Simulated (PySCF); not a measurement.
# CrH2O2: ligand-field states

What do calculations give for the ligand-field states of CrH2O2?

Programs: PySCF 2.14.0, with routines of our own; each step states its level. All values are computed. Atoms count from 0.

## 1. The starting structure

5 atoms, charge 0, states of the metal's open shell are computed; geometry from: model start, shaken.

## 2. Optimising the geometry at PBE0-D3(BJ)/def2-TZVP

What the job is given:

```
{"job": {"xc": "PBE0", "basis": "def2-TZVP", "d3": "d3bj", "grid": 1, "maxiter": 45, "kind": "geom"}, "charge": 0, "metal": "Cr", "open_shell": "d4"}
Cr     0.000020     0.004480    -0.004110
O     -0.013360    -0.006820     1.875130
H      0.800900     0.020100     2.422620
O     -0.009310     0.007350    -1.884650
H     -0.798420    -0.013960    -2.430440
```

Launch:

```bash
OMP_NUM_THREADS=1 python lf_run.py task.json out
```

The driver reads the jobs from task.json and runs them one after another.

Log:

```text
step   0  E = -1195.85247144  max force = 0.026217
step   1  E = -1195.85486390  max force = 0.007260
step   2  E = -1195.85758760  max force = 0.017310
step   3  E = -1195.86079137  max force = 0.021470
step   4  E = -1195.86325702  max force = 0.013524
step   5  E = -1195.86384130  max force = 0.004122
step   6  E = -1195.86388710  max force = 0.002757
step   7  E = -1195.86389510  max force = 0.000442
step   8  E = -1195.86389673  max force = 0.000271
optimisation converged
```

Run time: 43 s. Hardware: 1 thread of AMD EPYC 9R14, shared host; peak memory 0.43 GiB.

Along the way:

```
step  energy from step 0 (eV)  largest force component (eV/Å)
   0                   0.0000                          1.3481
   1                  -0.0651                          0.3733
   2                  -0.1392                          0.8901
   3                  -0.2264                          1.1040
   4                  -0.2935                          0.6954
   5                  -0.3094                          0.2120
   6                  -0.3106                          0.1418
   7                  -0.3109                          0.0227
   8                  -0.3109                          0.0139
```

Distances of close pairs at the start and the end, largest changes first:

```
  bond  before (Å)  after (Å)  change (Å)
Cr0–O3       1.881      1.784      -0.096
Cr0–O1       1.879      1.784      -0.095
 O1–H2       0.982      0.949      -0.032
 O3–H4       0.960      0.949      -0.010
```

The end geometry stands in the next job.

```
                         at the end point         value
  point group (found at 0.08 Å tolerance)         Dinfh
rotational constants (GHz, main isotopes)  4.322, 4.322
                        dipole moment (D)          0.02
                                     ⟨S²⟩         6.033
```

## 3. Ligand-field states: state-averaged CASSCF

What the job is given:

```
{"job": {"kind": "lf", "basis": {"metal": "x2c-TZVPall", "ligand": "x2c-SVPall"}, "nevpt": true}, "charge": 0, "metal": "Cr", "open_shell": "d4"}
Cr     0.000000     0.000000     0.000000
O     -0.000000     0.000000     1.784441
H     -0.000000    -0.000000     2.733848
O      0.000000     0.000000    -1.784440
H      0.000000     0.000000    -2.733854
```

With the program's defaults for keys left out, this is: state-averaged CASSCF of the metal d shell, SC-NEVPT2 on the averaged canonical orbitals, state-interaction spin-orbit coupling.

Log:

```text
basis functions 86, electrons 42, active (4e, 5o)
stage 1: DIIS on the effective Fock matrix, level shift 0.30
cycle   1  E = -1200.2801333742  dE = -1.200e+03  max|g| = 3.924e-01
cycle   2  E = -1200.3763119149  dE = -9.618e-02  max|g| = 1.865e-01
cycle   3  E = -1200.4028437699  dE = -2.653e-02  max|g| = 1.165e-01
cycle   4  E = -1200.4200483037  dE = -1.720e-02  max|g| = 5.877e-02
cycle   5  E = -1200.4262685915  dE = -6.220e-03  max|g| = 3.196e-02
cycle   6  E = -1200.4286445868  dE = -2.376e-03  max|g| = 2.027e-02
cycle   7  E = -1200.4296375677  dE = -9.930e-04  max|g| = 1.097e-02
cycle   8  E = -1200.4299705319  dE = -3.330e-04  max|g| = 5.606e-03
cycle   9  E = -1200.4300450532  dE = -7.452e-05  max|g| = 2.931e-03
cycle  10  E = -1200.4300601753  dE = -1.512e-05  max|g| = 2.111e-03
cycle  11  E = -1200.4300641980  dE = -4.023e-06  max|g| = 1.531e-03
cycle  12  E = -1200.4300655578  dE = -1.360e-06  max|g| = 1.021e-03
cycle  13  E = -1200.4300661268  dE = -5.690e-07  max|g| = 7.910e-04
cycle  14  E = -1200.4300663998  dE = -2.730e-07  max|g| = 4.383e-04
cycle  15  E = -1200.4300665120  dE = -1.122e-07  max|g| = 3.161e-04
cycle  16  E = -1200.4300665682  dE = -5.626e-08  max|g| = 2.861e-04
cycle  17  E = -1200.4300665984  dE = -3.013e-08  max|g| = 1.660e-04
cycle  18  E = -1200.4300666124  dE = -1.403e-08  max|g| = 1.272e-04
cycle  19  E = -1200.4300666195  dE = -7.113e-09  max|g| = 1.126e-04
cycle  20  E = -1200.4300666240  dE = -4.452e-09  max|g| = 1.073e-04
cycle  21  E = -1200.4300666269  dE = -2.930e-09  max|g| = 8.768e-05
cycle  22  E = -1200.4300666283  dE = -1.406e-09  max|g| = 7.671e-05
cycle  23  E = -1200.4300666290  dE = -7.426e-10  max|g| = 6.982e-05
cycle  24  E = -1200.4300666298  dE = -7.190e-10  max|g| = 6.262e-05
cycle  25  E = -1200.4300666305  dE = -7.344e-10  max|g| = 5.408e-05
cycle  26  E = -1200.4300666311  dE = -5.948e-10  max|g| = 4.611e-05
cycle  27  E = -1200.4300666315  dE = -4.350e-10  max|g| = 3.962e-05
cycle  28  E = -1200.4300666320  dE = -4.320e-10  max|g| = 3.225e-05
cycle  29  E = -1200.4300666322  dE = -2.774e-10  max|g| = 2.637e-05
cycle  30  E = -1200.4300666324  dE = -1.819e-10  max|g| = 2.156e-05
cycle  31  E = -1200.4300666325  dE = -1.232e-10  max|g| = 1.749e-05
cycle  32  E = -1200.4300666326  dE = -7.867e-11  max|g| = 1.432e-05
cycle  33  E = -1200.4300666327  dE = -5.616e-11  max|g| = 1.148e-05
cycle  34  E = -1200.4300666327  dE = -3.274e-11  max|g| = 9.483e-06
converged average energy = -1200.4300666327

 mult deg   label        CASSCF/cm-1   NEVPT2/cm-1
   5   2   5Pig                0.0           0.0
   5   1   5Sigmag+          520.8        4986.1
   3   1   3Sigmag-        18945.0       10470.6
   5   2   5Deltag          8851.8       11276.2
   3   2   3Deltag         16517.6       12718.9
   3   2   3Pig            18234.1       16280.5
   3   2   3Hg             17563.6       16844.0
   3   2   3Phig           17693.8       17319.7
   3   2   3Pig            19404.8       17532.5
   3   2   3Pig            21123.2       18338.0
   1   2   1Gammag         27065.8       18394.4
   3   2   3Phig           22521.9       19471.9
   1   1   1Sigmag+        26581.9       19487.5
   3   2   3Gammag         20372.5       22839.1
   3   1   3Sigmag-        22842.1       23715.2
   1   2   1Hg             25041.3       23811.0
   1   2   1Deltag         28001.5       24186.3
   1   2   1Pig            27515.0       24559.8
   3   2   3Deltag         23314.1       24570.5
   1   2   1Phig           27786.4       25060.5
   3   1   3Sigmag+        25856.2       26552.5
   3   2   3Deltag         27183.4       27325.0
   3   1   3Sigmag-        27240.1       27397.7
   3   2   3Pig            30456.0       28346.3
   1   2   1Phig           31264.2       28406.9
   3   2   3Phig           29907.2       28487.5
   3   2   3Gammag         29662.1       30176.9
   1   2   1Ig             28016.5       30443.7
   1   2   1Pig            32207.5       30820.4
   1   1   1Sigmag+        33267.9       31142.2
   3   2   3Pig            33172.0       32712.2
   1   2   1Deltag         33404.9       32791.6
   1   1   1Sigmag+        34708.0       32832.5
   3   2   3Deltag         34811.4       32955.3
   1   2   1Pig            37396.5       33209.2
   1   2   1Gammag         34274.3       33649.3
   3   1   3Sigmag+        35835.5       34285.2
   1   2   1Deltag         35772.3       34663.3
   3   2   3Pig            46759.8       39935.4
   1   2   1Deltag         43896.2       41068.8
   1   1   1Sigmag+        45432.7       41379.8
   1   2   1Pig            47152.1       41439.1
   3   2   3Phig           47265.1       43052.6
   1   2   1Phig           43457.9       43722.7
   1   1   1Sigmag-        48622.1       45318.3
   3   1   3Sigmag-        50850.0       46681.1
   1   2   1Phig           55637.3       47415.4
   3   2   3Deltag         53487.9       48806.7
   3   1   3Sigmag-        58342.1       51694.6
   1   2   1Gammag         56862.8       52256.7
   1   2   1Deltag         59328.5       53747.1
   1   1   1Sigmag+        61367.5       54615.4
   1   2   1Pig            61609.7       57432.2
   3   2   3Pig            62369.6       59135.0
   1   1   1Sigmag+        74808.3       67925.5
   1   2   1Pig            78039.0       69951.0
   1   2   1Deltag         80877.4       70679.8
   1   1   1Sigmag+       100794.7       87021.3

spin-orbit levels / cm-1
      0.00  x2  5Pig 1.00
     50.16  x1  5Pig 1.00
     63.79  x1  5Pig 1.00
    117.72  x2  5Pig 1.00
    181.37  x2  5Pig 1.00
    248.41  x2  5Pig 1.00
   5113.32  x2  5Sigmag+ 1.00
   5115.57  x2  5Sigmag+ 1.00
   5116.32  x1  5Sigmag+ 1.00
  10582.43  x1  3Sigmag- 1.00
  10601.78  x2  3Sigmag- 1.00
  11170.77  x1  5Deltag 1.00
  11170.82  x1  5Deltag 1.00
  11288.46  x2  5Deltag 1.00
  11401.77  x2  5Deltag 1.00
  11511.03  x2  5Deltag 1.00
  11616.42  x2  5Deltag 1.00
  12645.21  x2  3Deltag 1.00
  12829.92  x2  3Deltag 0.99
  13034.36  x2  3Deltag 1.00
  16396.64  x2  3Pig 0.99
  16399.72  x2  3Pig 0.99
  16423.51  x1  3Pig 1.00
  16424.26  x1  3Pig 1.00
  16823.23  x2  3Hg 0.99
  16969.61  x2  3Hg 1.00
  17096.38  x2  3Hg 1.00
  17339.09  x2  3Phig 0.98
  17445.72  x2  3Phig 1.00
  17460.76  x2  3Pig 0.97
```

Wall time 6.5 s (1 thread of AMD EPYC 9R14, shared host); peak memory 0.44 GiB.

Warnings kept with the result: strongly covalent, metal-shell active space is small for this complex.

Key values:

```
             quantity     value
spin-orbit constant ζ  217 cm⁻¹
```

Powder susceptibility:

```
T (K)  χT (cm³ K/mol)  μ(eff)
    2           1.174    3.06
    5           1.247    3.16
   10           1.369    3.31
   20           1.587    3.56
   30           1.751    3.74
   50           1.978    3.98
   75           2.175    4.17
  100           2.323    4.31
  150           2.526    4.49
  200           2.652    4.61
  250           2.736    4.68
  300           2.797    4.73
```

Orbitals, density, ELF and potential are computed afterwards from the orbital file.

The spin density lies nearest to Cr0 96 %.

## 4. Ligand-field states: state-averaged CASSCF (basis x2c-TZVPall)

What the job is given:

```
{"job": {"kind": "lf", "basis": "x2c-TZVPall", "nevpt": true}, "charge": 0, "metal": "Cr", "open_shell": "d4"}
Cr     0.000000     0.000000     0.000000
O     -0.000000     0.000000     1.784441
H     -0.000000    -0.000000     2.733848
O      0.000000     0.000000    -1.784440
H      0.000000     0.000000    -2.733854
```

Level: state-averaged CASSCF of the metal d shell, SC-NEVPT2 on the averaged canonical orbitals, state-interaction spin-orbit coupling.

Log:

```text
basis functions 122, electrons 42, active (4e, 5o)
stage 1: DIIS on the effective Fock matrix, level shift 0.30
cycle   1  E = -1200.4550135489  dE = -1.200e+03  max|g| = 3.789e-01
cycle   2  E = -1200.5584123034  dE = -1.034e-01  max|g| = 2.093e-01
cycle   3  E = -1200.5853428153  dE = -2.693e-02  max|g| = 9.259e-02
cycle   4  E = -1200.6030546118  dE = -1.771e-02  max|g| = 5.510e-02
cycle   5  E = -1200.6086386209  dE = -5.584e-03  max|g| = 3.055e-02
cycle   6  E = -1200.6109547286  dE = -2.316e-03  max|g| = 2.018e-02
cycle   7  E = -1200.6121370304  dE = -1.182e-03  max|g| = 1.133e-02
cycle   8  E = -1200.6125487566  dE = -4.117e-04  max|g| = 5.962e-03
cycle   9  E = -1200.6126389480  dE = -9.019e-05  max|g| = 4.741e-03
cycle  10  E = -1200.6126625135  dE = -2.357e-05  max|g| = 3.490e-03
cycle  11  E = -1200.6126703392  dE = -7.826e-06  max|g| = 2.315e-03
cycle  12  E = -1200.6126730378  dE = -2.699e-06  max|g| = 1.565e-03
cycle  13  E = -1200.6126740392  dE = -1.001e-06  max|g| = 1.039e-03
cycle  14  E = -1200.6126745618  dE = -5.226e-07  max|g| = 7.965e-04
cycle  15  E = -1200.6126748481  dE = -2.863e-07  max|g| = 6.125e-04
cycle  16  E = -1200.6126749820  dE = -1.339e-07  max|g| = 3.977e-04
cycle  17  E = -1200.6126750516  dE = -6.964e-08  max|g| = 3.561e-04
cycle  18  E = -1200.6126750842  dE = -3.259e-08  max|g| = 2.912e-04
cycle  19  E = -1200.6126751039  dE = -1.970e-08  max|g| = 2.139e-04
cycle  20  E = -1200.6126751168  dE = -1.290e-08  max|g| = 2.050e-04
cycle  21  E = -1200.6126751269  dE = -1.010e-08  max|g| = 1.696e-04
cycle  22  E = -1200.6126751337  dE = -6.783e-09  max|g| = 1.413e-04
cycle  23  E = -1200.6126751387  dE = -4.947e-09  max|g| = 1.158e-04
cycle  24  E = -1200.6126751425  dE = -3.837e-09  max|g| = 9.204e-05
cycle  25  E = -1200.6126751447  dE = -2.203e-09  max|g| = 7.554e-05
cycle  26  E = -1200.6126751460  dE = -1.331e-09  max|g| = 6.334e-05
cycle  27  E = -1200.6126751470  dE = -9.472e-10  max|g| = 5.286e-05
cycle  28  E = -1200.6126751475  dE = -5.439e-10  max|g| = 4.562e-05
cycle  29  E = -1200.6126751480  dE = -4.427e-10  max|g| = 3.875e-05
cycle  30  E = -1200.6126751483  dE = -3.408e-10  max|g| = 3.247e-05
cycle  31  E = -1200.6126751486  dE = -2.567e-10  max|g| = 2.677e-05
cycle  32  E = -1200.6126751487  dE = -1.855e-10  max|g| = 2.177e-05
cycle  33  E = -1200.6126751489  dE = -1.198e-10  max|g| = 1.778e-05
cycle  34  E = -1200.6126751489  dE = -7.822e-11  max|g| = 1.460e-05
cycle  35  E = -1200.6126751490  dE = -5.161e-11  max|g| = 1.209e-05
cycle  36  E = -1200.6126751490  dE = -3.365e-11  max|g| = 1.012e-05
cycle  37  E = -1200.6126751491  dE = -2.569e-11  max|g| = 8.275e-06
converged average energy = -1200.6126751491

 mult deg   label        CASSCF/cm-1   NEVPT2/cm-1
   5   2   5Pig                0.0           0.0
   5   1   5Sigmag+          381.9        4780.4
   3   1   3Sigmag-        19062.6       10602.5
   5   2   5Deltag          8963.1       11100.0
   3   2   3Deltag         16455.9       12770.9
   3   2   3Pig            18219.2       16256.6
   3   2   3Hg             17559.5       16826.7
   3   2   3Phig           17567.3       17259.6
   3   2   3Pig            19333.3       17493.6
   3   2   3Pig            21125.1       18269.9
   1   2   1Gammag         27175.8       18534.2
   3   2   3Phig           22574.1       19495.9
   1   1   1Sigmag+        26556.1       19709.7
   3   2   3Gammag         20229.4       22590.0
   3   1   3Sigmag-        22735.6       23462.6
   1   2   1Hg             25038.2       23781.3
   1   2   1Deltag         27955.2       24146.0
   3   2   3Deltag         23194.6       24319.5
   1   2   1Pig            27459.1       24526.0
   1   2   1Phig           27805.4       25007.6
   3   1   3Sigmag+        25705.6       26253.3
   3   2   3Deltag         27272.0       27113.7
   3   1   3Sigmag-        27250.9       27129.6
   3   2   3Phig           29966.6       28211.4
   3   2   3Pig            30435.3       28258.3
   1   2   1Phig           31089.4       28295.2
   3   2   3Gammag         29740.5       29958.9
   1   2   1Ig             27848.4       30190.0
   1   2   1Pig            32214.3       30666.9
   1   1   1Sigmag+        33259.5       30747.3
   3   2   3Pig            33181.7       32319.8
   1   2   1Deltag         33348.6       32514.9
   1   1   1Sigmag+        34571.5       32604.4
   3   2   3Deltag         34875.6       32721.2
   1   2   1Pig            37411.5       33062.4
   1   2   1Gammag         34273.1       33379.0
   3   1   3Sigmag+        35903.5       34037.4
   1   2   1Deltag         35635.5       34426.4
   3   2   3Pig            46791.4       39721.3
   1   2   1Deltag         43912.4       40840.7
   1   1   1Sigmag+        45467.8       41118.4
   1   2   1Pig            47224.2       41203.1
   3   2   3Phig           47196.8       42729.1
   1   2   1Phig           43356.9       43268.7
   1   1   1Sigmag-        48701.1       45034.7
   3   1   3Sigmag-        50748.8       46337.5
   1   2   1Phig           55778.8       47285.1
   3   2   3Deltag         53508.0       48526.8
   3   1   3Sigmag-        58657.6       51488.9
   1   2   1Gammag         56776.7       51924.3
   1   2   1Deltag         59445.9       53493.9
   1   1   1Sigmag+        61222.2       54239.7
   1   2   1Pig            61594.8       56995.3
   3   2   3Pig            62518.1       58690.4
   1   1   1Sigmag+        74847.2       67490.8
   1   2   1Pig            78059.8       69515.3
   1   2   1Deltag         81031.7       70372.4
   1   1   1Sigmag+       100885.6       86595.4

spin-orbit levels / cm-1
      0.00  x2  5Pig 1.00
     50.05  x1  5Pig 1.00
     63.99  x1  5Pig 1.00
    117.89  x2  5Pig 1.00
    181.73  x2  5Pig 1.00
    249.07  x2  5Pig 1.00
   4908.17  x2  5Sigmag+ 1.00
   4910.54  x2  5Sigmag+ 1.00
   4911.32  x1  5Sigmag+ 1.00
  10714.86  x1  3Sigmag- 1.00
  10734.02  x2  3Sigmag- 1.00
  10995.19  x1  5Deltag 1.00
  10995.32  x1  5Deltag 1.00
  11112.79  x2  5Deltag 1.00
  11226.10  x2  5Deltag 1.00
  11335.45  x2  5Deltag 1.00
  11441.04  x2  5Deltag 1.00
  12696.84  x2  3Deltag 1.00
  12881.61  x2  3Deltag 0.99
  13086.88  x2  3Deltag 1.00
  16368.47  x2  3Pig 0.99
  16374.26  x2  3Pig 0.99
  16405.91  x1  3Pig 1.00
  16406.10  x1  3Pig 1.00
  16807.86  x2  3Hg 0.99
  16952.52  x2  3Hg 1.00
  17079.73  x2  3Hg 1.00
  17282.84  x2  3Phig 0.99
  17385.76  x2  3Phig 1.00
  17420.96  x2  3Pig 0.97
```

Wall time 5.8 s (1 thread of AMD EPYC 9R14, shared host); peak memory 0.44 GiB.

Warnings kept with the result: strongly covalent, metal-shell active space is small for this complex.

Key values:

```
             quantity     value
spin-orbit constant ζ  217 cm⁻¹
```

Powder susceptibility:

```
T (K)  χT (cm³ K/mol)  μ(eff)
    2           1.173    3.06
   20           1.586    3.56
  100           2.321    4.31
  300           2.795    4.73
```

(Continued in part 2 of 2.)
